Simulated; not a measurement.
# TmHgH4: what a guessed cell relaxes into

The task: take a trial cell of TmHgH4 to zero force and stress.

Method: DFT PBE, scalar-relativistic, plane waves, PAW; 4f electrons in the core of a trivalent norm-conserving potential.

## (1) Starting point

The structure is hexagonal, space group P6/mmm (No. 191). The conventional cell has a = 3.484 Å, b = 3.484 Å, c = 8.441 Å, α = 90.00°, β = 90.00°, γ = 120.00°. Tm (site symmetry 6/mmm) has 12 H at 2.72 Å in its first shell of neighbours. Hg (site symmetry 6/mmm) is surrounded by 12 H at 3.12 Å and 6 Hg at 3.48 Å. H (site symmetry 3m) has 3 H at 2.01 Å and 3 Tm at 2.72 Å in its first shell of neighbours.

Structure file:

```xyz
6
Lattice="3.4841 0.0000 0.0000 -1.7421 3.0173 0.0000 0.0000 0.0000 8.4406" Properties=species:S:1:pos:R:3 pbc="T T T"
Tm    0.0000    0.0000    0.0000
Hg    0.0000    0.0000    4.2203
H     0.0000    2.0116    1.8362
H     0.0000    2.0116    6.6044
H     1.7421    1.0058    6.6044
H     1.7421    1.0058    1.8362
```

Recipe of the guess: random cell by space group and Wyckoff sites (P6/mmm, No. 191). The dimensions are guesses.

## (2) A first look at the guess

Contents of input.yaml:

```yaml
crystal:
  lattice:
    - [3.4841173, 0.0, 0.0]
    - [-1.74205865, 3.0173341, 0.0]
    - [0.0, 0.0, 8.44064949]
  atoms:
    - { symbol: Tm, position: [0.0, 0.0, 0.0] }
    - { symbol: Hg, position: [0.0, 0.0, 0.5] }
    - { symbol: H, position: [0.33333333, 0.66666667, 0.21754389] }
    - { symbol: H, position: [0.33333333, 0.66666667, 0.78245611] }
    - { symbol: H, position: [0.66666667, 0.33333333, 0.78245611] }
    - { symbol: H, position: [0.66666667, 0.33333333, 0.21754389] }
basis:
  ecutwfc: 690
kpoints:
  mp_grid: { grid: [6, 6, 2] }
hamiltonian:
  xc: pbe
  pseudopotentials:
    kind: paw
    paw: { Tm: "pseudopotentials/pbe/nc/lanthanide_3plus/Tm.nc.paw" }
scf:
  occupations: { method: gaussian, width: 0.1 }
  lower_state_search: "off"
output:
  forces: true
  stress: true
  eigenvalues: true
```

Started as:

```bash
$ dft run input.yaml --threads 1 --pin off --max-ram 2560MiB --backend cpu --events-out ev --progress --plain --runs-dir out
```

The log of the run, shortened:

```text
[...]
SCF converged after 11 iterations
Free energy (F): -15122.175496 eV
[...]
E sigma→0 (E₀):  -15122.172333 eV
Entropy (-TS):   -0.006325 eV (-1.054 meV/atom)
Fermi energy:    6.473236 eV
[...]
--- Forces (eV/Å), atoms counted from 1 ---
  atom   1  Tm     0.00000000     0.00000000     0.00000000
  atom   2  Hg    -0.00000000     0.00000000     0.00000000
  atom   3  H      0.00000000     0.00000000    -1.27098343
  atom   4  H      0.00000000     0.00000000     1.27098343
  atom   5  H      0.00000000    -0.00000000     1.27098343
  atom   6  H     -0.00000000    -0.00000000    -1.27098343
[...]
--- Stress (GPa, compression-positive) ---
       -7.511210      -0.000000       0.000000
        0.000000      -7.511210       0.000000
        0.000000       0.000000     -17.286330
  P = ⅓ Tr σ = -10.7696 GPa (-107.696 kbar)
--- Band table (eV; the first three rows and the last of 14) ---
  k-point 0: bands = ["-107.2211", "-55.6691", "-55.6691", "-55.6664", "-46.8925", "-19.6439", "-19.3794", "-19.3794", "-0.9199", "0.3245", "0.7377", "0.7377", "0.7659", "1.1306", "1.1306", "2.2225", "5.9183", "8.5020", "8.5020", "9.4434", "9.8012", "9.8170", "10.7630"]
[...]
```

Run time: 3.7 s. Hardware: 1 thread of Arm Neoverse V1, shared host; peak memory 0.36 GiB.

The probe gives pressure -10.8 GPa, largest force 1.27 eV/Å, gap on this mesh none (metal). A cheap, loose relaxation comes first.

## (3) Coarse relaxation

Edit input.yaml of step 2 so:

```diff
@@ -28 +28,6 @@
   eigenvalues: true
+relax:
+  adjacent_minimum: "off"
+  f_tol: 0.04
+  max_steps: 70
+  cell: { stress_tol: 0.4 }
```

Started as:

```bash
$ dft run input.yaml --threads 1 --pin off --max-ram 2560MiB --backend cpu --events-out ev --progress --plain --runs-dir out
```

The log of the run:

```text
Warning: RAYON_NUM_THREADS=1 ignored (pool sized by the plan → 1); use --threads N
Tm: read from a norm-conserving record beside PAW files; such a site has no one-centre terms, and under a hybrid no exact exchange with its core (scaled_semilocal), whatever hamiltonian.pseudopotentials.frozen_core_exchange says
Engine: dft, aarch64-unknown-linux-gnu
Pseudopotentials: kind: paw
Pseudopotential: Tm, nc, valence charge 11, recommended cutoff 680.284656 eV (normal), <dir>
Pseudopotential: Hg, paw, valence charge 20, recommended cutoff 420 eV (normal), Hg.paw
Pseudopotential: H, paw, valence charge 1, recommended cutoff 420 eV (normal), H.paw
Functional definition: PBE
  parameter kappa = 0.804
  parameter beta = 0.06672455060314922
  exchange = pbe_x(kappa = kappa, mu = beta*pi^2/3)
  correlation = pbe_c(beta = beta)
Crystal: 6 atoms, lattice volume = 88.734 Å³
Basis set: ecut = 690 eV, 3703 PW (Γ), exchange–correlation on 60×60×150 points (8 copies of the dense FFT grid, shifted against one another)
Bands: 24, of which v1, the nominal top of the filled ones, is band 18 counted from 1 (17 counted from 0)
Symmetry: 24 space group operations
Space group: P6/mmm (ITA 191), of the structure as read, at distance tolerance 4.5e-5 Å
k-points: 14 of 72
Non-local potential: Tm, projectors of the file, l = 0: 2, l = 1: 2, l = 2: 2, l = 3: 1
Non-local potential: Hg, projectors of the file, l = 0: 3, l = 1: 2, l = 2: 2, l = 3: 1
Non-local potential: H, projectors of the file, l = 0: 2, l = 1: 1
PAW form: soft (Blöchl's): semilocal exchange-correlation on the pseudo side does not see the compensation charge
PAW one-centre angular grid: Hg, 590 points (default); XC on 64 Gauss nodes
PAW one-centre angular grid: H, 110 points (default); XC on 64 Gauss nodes
Initial density: superposition of atomic densities (chi_scale 0.1, normalization cell, long waves 16 % of neutral atoms (reshape's long-wave potential 1.16 eV rms, cloud 2.21 Å wide))
Initial wavefunctions: pseudopotential atomic-orbital guess
Functional: x = pbe(κ = 0.804, μ = 0.2195149727645171), c = pbe(β = 0.06672455060314922)
SCF iter   1: F=—  HF=-15127.908562 eV  |F-HF|=—  |Δ(HF+E_count)|=         —  Δρ=8.90e-2  dr2=4.91e1  ethr=3.10e-3  ⟨swp⟩=5.9  Hψ=1332  notcnv=0
preconditioner: auto → Kerker (q_TF=auto, 2.336 Å⁻¹)  [metal: Δε(μ)=0.061 eV  Ē_g=4.565 eV  σ=0.100 eV  W_gap=0.34  n_scr=24 (ndim 8)  ℏωp=17.2 eV  f_vac=0.000  D(μ)=1.75/eV (n_scr^D=4)]
SCF iter   2: F=—  HF=-15125.045788 eV  |F-HF|=—  |Δ(HF+E_count)|=    2.86e0  Δρ=5.71e-2  dr2=2.33e1  ethr=3.10e-3  ⟨swp⟩=2.4  Hψ=527  notcnv=0  defer=16
SCF iter   3: F=—  HF=-15122.260787 eV  |F-HF|=—  |Δ(HF+E_count)|=    2.79e0  Δρ=1.88e-2  dr2=4.51e-1  ethr=3.10e-3  ⟨swp⟩=2.9  Hψ=653  notcnv=0  defer=22
SCF iter   4: F=—  HF=-15122.186503 eV  |F-HF|=—  |Δ(HF+E_count)|=   7.43e-2  Δρ=7.09e-3  dr2=7.05e-2  ethr=1.29e-3  ⟨swp⟩=2.2  Hψ=629  notcnv=0  defer=22
SCF iter   5: F=—  HF=-15122.178633 eV  |F-HF|=—  |Δ(HF+E_count)|=   7.87e-3  Δρ=1.93e-3  dr2=1.51e-2  ethr=2.01e-4  ⟨swp⟩=1.9  Hψ=397  notcnv=0  defer=23
SCF iter   6: F=—  HF=-15122.176577 eV  |F-HF|=—  |Δ(HF+E_count)|=   2.06e-3  Δρ=9.52e-4  dr2=5.36e-3  ethr=4.30e-5  ⟨swp⟩=1.1  Hψ=334  notcnv=0  defer=23
SCF iter   7: F=—  HF=-15122.175500 eV  |F-HF|=—  |Δ(HF+E_count)|=   1.08e-3  Δρ=3.56e-4  dr2=3.29e-4  ethr=1.53e-5  ⟨swp⟩=2.0  Hψ=357  notcnv=0  defer=21
SCF iter   8: F=—  HF=-15122.175454 eV  |F-HF|=—  |Δ(HF+E_count)|=   4.64e-5  Δρ=7.88e-5  dr2=1.64e-5  ethr=9.39e-7  ⟨swp⟩=2.0  Hψ=491  notcnv=0  defer=21
SCF iter   9: F=—  HF=-15122.175496 eV  |F-HF|=—  |Δ(HF+E_count)|=   4.27e-5  Δρ=2.57e-5  dr2=4.33e-6  ethr=4.67e-8  ⟨swp⟩=2.0  Hψ=366  notcnv=0  defer=21
SCF iter  10: F=—  HF=-15122.175496 eV  |F-HF|=—  |Δ(HF+E_count)|=   7.52e-7  Δρ=1.09e-5  dr2=4.47e-7  ethr=1.24e-8  ⟨swp⟩=1.9  Hψ=335  notcnv=0  defer=21
SCF iter  11: F=-15122.175496 eV  HF=-15122.175496 eV  |F-HF|=5.09e-11  |Δ(HF+E_count)|=   1.02e-7  Δρ=1.67e-6  dr2=2.90e-9  ethr=2.86e-10  ⟨swp⟩=10.2  Hψ=1506  notcnv=0
SCF 1 converged in 11 iterations: F = -15122.175496 eV  dr2 = 2.90e-9
relax step   1: F+E_penalty+E_count = -15122.17549561 eV  Δ(F+E_penalty+E_count) = +0.000e0 eV  max|allowed force component| = 1.271e0 eV/Å  Δτ_max = 0.0000 Å  P = -10.770 GPa  Ω = 88.734 Å³  (11 SCF iters, dr2 threshold 1.00e-7 eV, accepted)
Crystal: 6 atoms, lattice volume = 81.200 Å³
Basis set: ecut = 690 eV, 3353 PW (Γ), exchange–correlation on 60×60×150 points (8 copies of the dense FFT grid, shifted against one another)
Initial density: handed on by an earlier stage of this run
Initial wavefunctions: those handed on with the density
iter 1 solved again at ethr=1.78e-3 eV; its pass at ethr=3.10e-3 eV (dr2=6.22e-1 eV) is discarded
SCF iter   1: F=—  HF=-15123.567133 eV  |F-HF|=—  |Δ(HF+E_count)|=         —  Δρ=1.07e-2  dr2=6.22e-1  ethr=1.78e-3  ⟨swp⟩=1.0  Hψ=1724  notcnv=0
preconditioner: auto → Kerker (q_TF=auto, 2.371 Å⁻¹)  [metal: Δε(μ)=0.078 eV  Ē_g=7.607 eV  σ=0.100 eV  W_gap=0.38  n_scr=24 (ndim 8)  ℏωp=18.0 eV  f_vac=0.000  D(μ)=1.96/eV (n_scr^D=4)]
SCF iter   2: F=—  HF=-15123.516399 eV  |F-HF|=—  |Δ(HF+E_count)|=   5.07e-2  Δρ=6.21e-3  dr2=2.46e-1  ethr=1.78e-3  ⟨swp⟩=1.0  Hψ=336  notcnv=0
SCF iter   3: F=—  HF=-15123.473396 eV  |F-HF|=—  |Δ(HF+E_count)|=   4.30e-2  Δρ=2.40e-3  dr2=4.91e-2  ethr=7.02e-4  ⟨swp⟩=1.3  Hψ=452  notcnv=0  defer=3
SCF iter   4: F=—  HF=-15123.461903 eV  |F-HF|=—  |Δ(HF+E_count)|=   1.15e-2  Δρ=1.32e-3  dr2=5.39e-3  ethr=1.40e-4  ⟨swp⟩=1.9  Hψ=339  notcnv=0  defer=3
SCF iter   5: F=—  HF=-15123.460966 eV  |F-HF|=—  |Δ(HF+E_count)|=   9.37e-4  Δρ=3.48e-4  dr2=4.14e-4  ethr=1.54e-5  ⟨swp⟩=1.5  Hψ=457  notcnv=0  defer=13
SCF iter   6: F=—  HF=-15123.460960 eV  |F-HF|=—  |Δ(HF+E_count)|=   5.80e-6  Δρ=1.17e-4  dr2=2.11e-5  ethr=1.18e-6  ⟨swp⟩=2.0  Hψ=347  notcnv=0  defer=13
SCF iter   7: F=—  HF=-15123.460966 eV  |F-HF|=—  |Δ(HF+E_count)|=   5.25e-6  Δρ=4.48e-5  dr2=1.98e-6  ethr=6.02e-8  ⟨swp⟩=2.0  Hψ=440  notcnv=0  defer=13
SCF iter   8: F=-15123.460966 eV  HF=-15123.460966 eV  |F-HF|=1.69e-7  |Δ(HF+E_count)|=   6.97e-7  Δρ=1.11e-5  dr2=2.81e-7  ethr=1.71e-9  ⟨swp⟩=9.1  Hψ=1459  notcnv=0
SCF 2 converged in 8 iterations: F = -15123.460966 eV  dr2 = 2.81e-7
relax step   2: F+E_penalty+E_count = -15123.46096628 eV  Δ(F+E_penalty+E_count) = -1.285e0 eV  max|allowed force component| = 1.207e0 eV/Å  Δτ_max = 0.1425 Å  P = -8.819 GPa  Ω = 81.200 Å³  energy of the carried Pulay correction = +5.418e-3 eV  (8 SCF iters, dr2 threshold 6.00e-7 eV, accepted)
Crystal: 6 atoms, lattice volume = 75.345 Å³
Basis set: ecut = 690 eV, 3099 PW (Γ), exchange–correlation on 60×60×150 points (8 copies of the dense FFT grid, shifted against one another)
iter 1 solved again at ethr=1.84e-3 eV; its pass at ethr=3.10e-3 eV (dr2=6.45e-1 eV) is discarded
SCF iter   1: F=—  HF=-15124.554598 eV  |F-HF|=—  |Δ(HF+E_count)|=         —  Δρ=1.16e-2  dr2=6.46e-1  ethr=1.84e-3  ⟨swp⟩=1.0  Hψ=1787  notcnv=0
preconditioner: auto → Kerker (q_TF=auto, 2.401 Å⁻¹)  [metal: Δε(μ)=0.120 eV  Ē_g=8.272 eV  σ=0.100 eV  W_gap=0.49  n_scr=22 (ndim 8)  ℏωp=18.6 eV  f_vac=0.000  D(μ)=1.76/eV (n_scr^D=4)]
SCF iter   2: F=—  HF=-15124.494609 eV  |F-HF|=—  |Δ(HF+E_count)|=   6.00e-2  Δρ=7.00e-3  dr2=2.84e-1  ethr=1.84e-3  ⟨swp⟩=1.0  Hψ=336  notcnv=0
SCF iter   3: F=—  HF=-15124.439993 eV  |F-HF|=—  |Δ(HF+E_count)|=   5.46e-2  Δρ=2.33e-3  dr2=3.98e-2  ethr=8.12e-4  ⟨swp⟩=1.7  Hψ=468  notcnv=0  defer=10
SCF iter   4: F=—  HF=-15124.430948 eV  |F-HF|=—  |Δ(HF+E_count)|=   9.04e-3  Δρ=1.45e-3  dr2=6.22e-3  ethr=1.14e-4  ⟨swp⟩=1.8  Hψ=334  notcnv=0  defer=10
SCF iter   5: F=—  HF=-15124.429517 eV  |F-HF|=—  |Δ(HF+E_count)|=   1.43e-3  Δρ=4.25e-4  dr2=2.94e-4  ethr=1.78e-5  ⟨swp⟩=1.6  Hψ=427  notcnv=0  defer=12
SCF iter   6: F=—  HF=-15124.429552 eV  |F-HF|=—  |Δ(HF+E_count)|=   3.49e-5  Δρ=1.79e-4  dr2=5.41e-5  ethr=8.40e-7  ⟨swp⟩=2.1  Hψ=459  notcnv=0  defer=16
SCF iter   7: F=—  HF=-15124.429548 eV  |F-HF|=—  |Δ(HF+E_count)|=   3.76e-6  Δρ=5.99e-5  dr2=3.31e-6  ethr=1.54e-7  ⟨swp⟩=2.1  Hψ=445  notcnv=0  defer=16
SCF iter   8: F=-15124.429549 eV  HF=-15124.429549 eV  |F-HF|=3.95e-7  |Δ(HF+E_count)|=   1.23e-6  Δρ=1.42e-5  dr2=5.73e-7  ethr=1.71e-9  ⟨swp⟩=9.4  Hψ=1513  notcnv=0
the search or the solves at the SCF's close seem to have found levels that the self-consistency loop had missed (the run counts 1). By its estimate they hold under 1e-12 electrons; where the run keeps them, the occupations were computed again with them
SCF 3 converged in 8 iterations: F = -15124.429549 eV  dr2 = 5.73e-7
relax step   3: F+E_penalty+E_count = -15124.42954902 eV  Δ(F+E_penalty+E_count) = -9.686e-1 eV  max|allowed force component| = 9.929e-1 eV/Å  Δτ_max = 0.1337 Å  P = -5.871 GPa  Ω = 75.345 Å³  energy of the carried Pulay correction = +9.974e-3 eV  (8 SCF iters, dr2 threshold 6.00e-7 eV, accepted)
[... 12 lines left out ...]
relax step   4: F+E_penalty+E_count = -15125.11604635 eV  Δ(F+E_penalty+E_count) = -6.865e-1 eV  max|allowed force component| = 5.998e-1 eV/Å  Δτ_max = 0.1529 Å  P = -1.764 GPa  Ω = 70.761 Å³  energy of the carried Pulay correction = +1.378e-2 eV  (6 SCF iters, dr2 threshold 6.00e-7 eV, accepted)
[... 11 lines left out ...]
relax step   5: F+E_penalty+E_count = -15125.38465948 eV  Δ(F+E_penalty+E_count) = -2.686e-1 eV  max|allowed force component| = 1.178e-1 eV/Å  Δτ_max = 0.1968 Å  P = -0.805 GPa  Ω = 71.166 Å³  energy of the carried Pulay correction = +1.343e-2 eV  (6 SCF iters, dr2 threshold 6.00e-7 eV, accepted)
[... 10 lines left out ...]
relax step   6: F+E_penalty+E_count = -15125.39810444 eV  Δ(F+E_penalty+E_count) = -1.344e-2 eV  max|allowed force component| = 8.564e-4 eV/Å  Δτ_max = 0.0522 Å  P = +0.330 GPa  Ω = 70.924 Å³  energy of the carried Pulay correction = +1.364e-2 eV  (5 SCF iters, dr2 threshold 6.00e-7 eV, accepted)
[... 9 lines left out ...]
relax step   7: F+E_penalty+E_count = -15125.39862813 eV  Δ(F+E_penalty+E_count) = -5.237e-4 eV  max|allowed force component| = 4.473e-3 eV/Å  Δτ_max = 0.0097 Å  P = +0.067 GPa  Ω = 71.614 Å³  energy of the carried Pulay correction = +1.305e-2 eV  (5 SCF iters, dr2 threshold 5.27e-7 eV, accepted)
Basis set: ecut = 690 eV, 2953 PW (Γ), exchange–correlation on 60×60×128 points (8 copies of the dense FFT grid, shifted against one another)
Initial wavefunctions: pseudopotential atomic-orbital guess (no wavefunctions were taken with the density)
iter 1 solved again at ethr=2.46e-8 eV; its pass at ethr=3.10e-3 eV (dr2=8.62e-6 eV) is discarded
SCF iter   1: F=—  HF=-15125.394046 eV  |F-HF|=—  |Δ(HF+E_count)|=         —  Δρ=3.13e-4  dr2=4.01e-6  ethr=2.46e-8  ⟨swp⟩=3.7  Hψ=2267  notcnv=0
preconditioner: auto → Resta (q_TF=auto, 2.421 Å⁻¹)  ε∞=5.1  [insulator: Δε(μ)=0.282 eV  Ē_g=9.438 eV  σ=0.100 eV  W_gap=0.95  n_scr=22 (ndim 8)  ℏωp=19.1 eV  f_vac=0.000  D(μ)=0.26/eV (n_scr^D=0)  ε∞_Penn≈5.1]
SCF iter   2: F=—  HF=-15125.394041 eV  |F-HF|=—  |Δ(HF+E_count)|=   4.97e-6  Δρ=1.62e-4  dr2=1.08e-6  ethr=1.15e-8  ⟨swp⟩=1.0  Hψ=336  notcnv=0
SCF iter   3: F=—  HF=-15125.394043 eV  |F-HF|=—  |Δ(HF+E_count)|=   1.73e-6  Δρ=2.76e-6  dr2=3.77e-9  ethr=1.10e-11  ⟨swp⟩=4.2  Hψ=1542  notcnv=0
SCF iter   4: F=-15125.394043 eV  HF=-15125.394043 eV  |F-HF|=1.42e-10  |Δ(HF+E_count)|=   1.06e-9  Δρ=9.34e-7  dr2=7.20e-10  ethr=1.08e-11  ⟨swp⟩=2.4  Hψ=1187  notcnv=0
SCF 8 converged in 4 iterations: F = -15125.394043 eV  dr2 = 7.20e-10
relax step   8: F+E_penalty+E_count = -15125.39404290 eV  Δ(F+E_penalty+E_count) = +4.585e-3 eV  max|allowed force component| = 4.635e-3 eV/Å  Δτ_max = 0.0000 Å  P = -0.034 GPa  Ω = 71.614 Å³  stress off target by 8.41e-2 GPa  SCF on the basis re-selected at this cell (its energy is not comparable with the rows above)  (4 SCF iters)
basis re-selected at this cell: Δ(F+E_penalty+E_count) = +4.585e-3 eV, ΔP = -0.100 GPa vs the last step (what re-selecting the basis moved, of the pressure what is left beyond the Pulay correction that the steps carried, after the strain that the cell walked since its last selection, with what the two solves' SCF thresholds leave and, on support functions, any second-order correction that the steps lacked; it is no measure of the basis error at this ecutwfc). The dense FFT grid was sized anew with the basis: this SCF ran on 30×30×64 points, the steps before it on 30×30×75, so part of this shift can come from that change (see relax.cell in the input reference). This SCF's stress stands 8.41e-2 GPa from its target on what of the cell is left free (relax.cell.stress_tol is 4.00e-1 GPa) and its largest allowed force component is 4.63e-3 eV/Å (relax.f_tol is 4.00e-2 eV/Å): within both
SCF converged after 4 iterations
Free energy (F): -15125.394043 eV
Harris-Foulkes:  -15125.394043 eV  (|F-HF|=1.42e-10)
Internal energy: -15125.392764 eV  (E = F + TS)
E sigma→0 (E₀):  -15125.393403 eV
Entropy (-TS):   -0.001279 eV (-0.213 meV/atom)
Fermi energy:    8.909074 eV
--- Per-component energies (eV) ---
  E_band       = -646.721630
  E_kinetic    = 972.563546
  E_local      = -3959.637888  (includes V_loc(G=0)·N_el)
  E_nonlocal   = 60.080636
  E_hartree    = 1624.308209
  E_xc         = -574.599999
  E_vxc        = -521.073944  (∫ρ·V_xc dr)
  E_paw        = -9947.757515  (= ΣΔE_a)
  E_vpaw       = -447.270648  (= ΣTr[D̂ρ^β])
  E_aug_tail   = 0.000133  (compensation charges beyond the density's cutoff)
  E_ewald      = -3300.349886
  E_smearing   = -0.001279  (= −TS)
  E_closure    = 0.000000  (closes the sum)
  Σ components = -15125.394043   (vs F -15125.394043, Δ=0.00e0)
--- Forces (eV/Å), atoms counted from 1 ---
  atom   1  Tm    -0.00000000    -0.00000000     0.00000000
  atom   2  Hg     0.00000000    -0.00000000     0.00000000
  atom   3  H      0.00000000     0.00000000     0.00463458
  atom   4  H      0.00000000     0.00000000    -0.00463458
  atom   5  H      0.00000000    -0.00000000    -0.00463458
  atom   6  H      0.00000000    -0.00000000     0.00463458
  max |Σ_I F_I| component: 1.45e-19 eV/Å
--- Stress (GPa, compression-positive) ---
       -0.084137       0.000000       0.000000
        0.000000      -0.084137       0.000000
        0.000000       0.000000       0.067050
  P = ⅓ Tr σ = -0.0337 GPa (-0.337 kbar)
--- Band table (eV; the first three rows and the last of 14) ---
  k-point 0: bands = ["-105.4445", "-53.9170", "-53.8726", "-53.8726", "-43.0677", "-16.1178", "-15.6427", "-15.6427", "-0.3261", "1.9963", "2.5354", "2.5354", "2.9231", "2.9231", "3.5918", "3.9671", "9.3358", "10.8926", "10.8926", "11.2382", "12.0268", "12.5823", "13.7463", "13.7463"]
  k-point 1: bands = ["-105.4445", "-53.9170", "-53.8726", "-53.8726", "-43.0677", "-16.1185", "-15.6427", "-15.6427", "-0.1682", "1.9373", "2.4590", "2.5356", "2.5356", "2.9250", "2.9250", "5.9982", "8.2394", "9.3402", "10.8899", "10.8899", "12.5638", "13.6762", "13.6762", "15.0415"]
  k-point 2: bands = ["-105.4444", "-53.9167", "-53.8754", "-53.8734", "-43.0582", "-16.0870", "-15.8188", "-15.6774", "0.3298", "2.1947", "2.5044", "2.6859", "2.7040", "2.8949", "4.0053", "4.1381", "7.0187", "11.1301", "11.5980", "11.6030", "12.0752", "13.3475", "13.9825", "15.0357"]
  k-point 13: bands = ["-105.4442", "-53.9158", "-53.8807", "-53.8807", "-43.0250", "-16.0996", "-16.0996", "-15.9780", "2.4862", "2.4862", "2.6863", "2.6863", "2.7230", "4.2461", "4.2461", "5.5761", "5.5761", "7.7364", "10.1398", "12.0471", "12.0471", "14.2533", "15.2009", "15.2009"]
--- Relaxed structure (7 steps of the walk, 7 accepted, 1 SCFs on fresh bases) ---
  F+E_penalty+E_count = -15125.39404290 eV   max|allowed force component| = 4.635e-3 eV/Å   (the final SCF, on the basis selected at the relaxed cell)
  cell:  # Å, volume = 71.6137 Å³
    - [3.422264793555718, -3.4310767982426602e-34, 0.0]
    - [-1.711132396777859, 2.963768249696359, 0.0]
    - [0.0, 0.0, 7.060548851133697]
  atoms:
    - { symbol: Tm, position: [2.7125439958440885e-35, -4.7954755212381317e-35, 1.0276007065759624e-19] }
    - { symbol: Hg, position: [5.095451315053262e-35, 1.1544047658578455e-34, 0.5000000000000001] }
    - { symbol: H, position: [0.3333333333333333, 0.6666666666666666, 0.13607110677900186] }
    - { symbol: H, position: [0.3333333333333333, 0.6666666666666666, 0.8639288932209984] }
    - { symbol: H, position: [0.6666666666666667, 0.3333333333333333, 0.8639288932209984] }
    - { symbol: H, position: [0.6666666666666667, 0.3333333333333333, 0.13607110677900186] }
```

Run time: 29 s. Hardware: 1 thread of Arm Neoverse V1, shared host; peak memory 0.38 GiB.

The steps of the relaxation:

```
step  E - E(step 1) (eV/cell)  largest force component (eV/Å)  pressure (GPa)  volume (Å³)
   1                   0.0000                          1.2710          -10.77        88.73
   2                  -1.2855                          1.2069           -8.82        81.20
   3                  -2.2541                          0.9929           -5.87        75.35
   4                  -2.9405                          0.5998           -1.76        70.76
   5                  -3.2092                          0.1178           -0.80        71.17
   6                  -3.2226                          0.0009            0.33        70.92
   7                  -3.2231                          0.0045            0.07        71.61
   8                  -3.2185                          0.0046           -0.03        71.61
```

Step 1 is the start. Step 8 repeats the geometry before it on a plane-wave basis chosen anew for that cell, so its energy need not be comparable with the rows above.

|  | before | after | change |
| --- | --- | --- | --- |
| a (Å) | 3.484 | 3.422 | -1.8 % |
| b (Å) | 3.484 | 3.422 | -1.8 % |
| c (Å) | 8.441 | 7.061 | -16.4 % |
| volume (Å³/atom) | 14.79 | 11.94 | -19.3 % |
| shortest distance (Å) | 2.012 | 1.921 | -4.5 % |
| space group (0.01 Å) | P6/mmm | P6/mmm | same |

The run keeps the 24 symmetry operations of the start, so it could not have lowered the symmetry.

(Part 1 of 3 ends here.)
